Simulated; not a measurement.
# C2H5I: atomisation energy in Python

How much energy holds C2H5I together? Wanted for C2H5I: an atomisation energy.

Program: an electronic-structure code through its Python package. Level of theory: B3LYP/x2c-TZVPPall. These are calculated values, not measurements.

### 1 Starting point

Bond lengths: C1–C2 1.519 Å, C2–I3 2.132 Å, C1–H4 1.095 Å, C1–H5 1.095 Å, C1–H6 1.095 Å, C2–H7 1.095 Å, C2–H8 1.095 Å. Angles: C1–C2–I3 110.9°, C1–C2–H7 109.5°, C1–C2–H8 109.5°, I3–C2–H7 109.8°, I3–C2–H8 109.8°, H7–C2–H8 107.3°, C2–C1–H4 111.4°, C2–C1–H5 110.1°, C2–C1–H6 111.4°, H4–C1–H5 107.8°, H4–C1–H6 108.1°, H5–C1–H6 107.8°.

The script reads c2h5i.xyz:

```xyz
8

C    -0.75530    0.27060    0.08470
C     0.57880   -0.41960   -0.14200
I     2.19760    0.87420    0.35690
H    -0.88100    0.56430    1.13240
H    -1.57700   -0.40460   -0.17520
H    -0.85110    1.16940   -0.53370
H     0.62920   -1.32820    0.46730
H     0.65890   -0.72610   -1.19040
```

### 2 Script

The input, tae_c2h5i.py:

```python
"""Atomisation energy of C2H5I at the given geometry."""

from collections import Counter

import dft as az


def single_point(molecule, charge=0, unpaired=0):
    calc = molecule.calculation().basis(gaussian="x2c-TZVPPall").functional("B3LYP")
    if charge:
        calc = calc.charge(charge)
    if unpaired:
        calc = calc.spin("collinear", total=unpaired)
    return calc.run(threads=1, backend="cpu").report["free_energy_ev"]


def main() -> None:
    molecule = az.Crystal.molecule_from_extxyz("c2h5i.xyz")

    # Hund ground states
    unpaired = {"C": 2, "I": 1, "H": 1}
    counts = Counter(site.symbol for site in molecule.cartesian_sites)
    atom_energy = {s: single_point(az.Crystal.molecule().atom(s, (0, 0, 0)), 0, unpaired[s]) for s in counts}
    whole = single_point(molecule, 0, 0)
    for s, e in atom_energy.items():
        print(f"{s:2s} x{counts[s]}  {e:14.5f} eV")
    print(f"C2H5I: {whole:.5f} eV")
    split = sum(counts[s] * e for s, e in atom_energy.items()) - whole
    print(f"atomisation energy (no zero-point term): {split:.3f} eV, {split / sum(counts.values()):.3f} eV an atom")


if __name__ == "__main__":
    main()
```

### 3 What the engine is handed

The engine receives this input (first run):

```yaml
crystal:
  periodic: [false, false, false]
  atoms:
    - { symbol: C, position_ang: [0.0, 0.0, 0.0] }
basis:
  gaussian:
    orbitals: x2c-TZVPPall
hamiltonian:
  xc: b3lyp
magnetization:
  spin_polarized: true
  initial_magnetization: 2.0
```

### 4 Running it

Command:

```
$ python tae_c2h5i.py
```

What it wrote:

```text
C  x2     -1030.62883 eV
I  x1   -193632.03851 eV
H  x5       -13.66452 eV
C2H5I: -195790.33410 eV
atomisation energy (no zero-point term): 28.715 eV, 3.589 eV an atom
```

Wall time 11 s (1 thread of Arm Neoverse V1, shared host); peak memory 0.44 GiB.

### 5 Inputs of later runs

The engine's inputs for the other runs:

Run 2, against run 1:

```diff
@@ -4 +4 @@
-    - { symbol: C, position_ang: [0.0, 0.0, 0.0] }
+    - { symbol: I, position_ang: [0.0, 0.0, 0.0] }
@@ -12 +12 @@
-  initial_magnetization: 2.0
+  initial_magnetization: 1.0
```

Run 3, against run 1:

```diff
@@ -4 +4 @@
-    - { symbol: C, position_ang: [0.0, 0.0, 0.0] }
+    - { symbol: H, position_ang: [0.0, 0.0, 0.0] }
@@ -12 +12 @@
-  initial_magnetization: 2.0
+  initial_magnetization: 1.0
```

Run 4, against run 1:

```diff
@@ -4 +4,8 @@
-    - { symbol: C, position_ang: [0.0, 0.0, 0.0] }
+    - { symbol: C, position_ang: [-0.7553, 0.2706, 0.0847] }
+    - { symbol: C, position_ang: [0.5788, -0.4196, -0.142] }
+    - { symbol: I, position_ang: [2.1976, 0.8742, 0.3569] }
+    - { symbol: H, position_ang: [-0.881, 0.5643, 1.1324] }
+    - { symbol: H, position_ang: [-1.577, -0.4046, -0.1752] }
+    - { symbol: H, position_ang: [-0.8511, 1.1694, -0.5337] }
+    - { symbol: H, position_ang: [0.6292, -1.3282, 0.4673] }
+    - { symbol: H, position_ang: [0.6589, -0.7261, -1.1904] }
@@ -10,3 +16,0 @@
-magnetization:
-  spin_polarized: true
-  initial_magnetization: 2.0
```

### 6 What each run gave

The 4 runs, in the order started:

```csv
run,system,unpaired or total moment,energy (eV),<S²>,SCF cycles,CPU time (s)
1,C,2,-1030.6288,2.00,11,0.19
2,I,1,-193632.0385,0.75,26,2.5
3,H,1,-13.6645,0.75,8,0.08
4,C2H5I,not set,-195790.3341,0.00,16,7.7
```

Totals carry meaning only in balanced differences at one level of theory.

### 7 Summary of results

```
                         quantity      value
atomisation energy, no zero point  28.715 eV
                    runs compared          4
```

Zero-point motion and spin-orbit terms of the atoms are left out, and both would lower it. 28.715 eV from the electronic energies, without the zero-point term. Caveats:
- The geometry is a force-field or estimated start, not a minimum of this method, and the basis set is short of its limit. All parts are taken at fixed geometry, without zero-point energy.
- b3lyp holds the VWN-RPA fit, as in Gaussian; the form of ORCA and Turbomole is b3lyp5.
- The spin-orbit lowering of heavy atoms is left out.
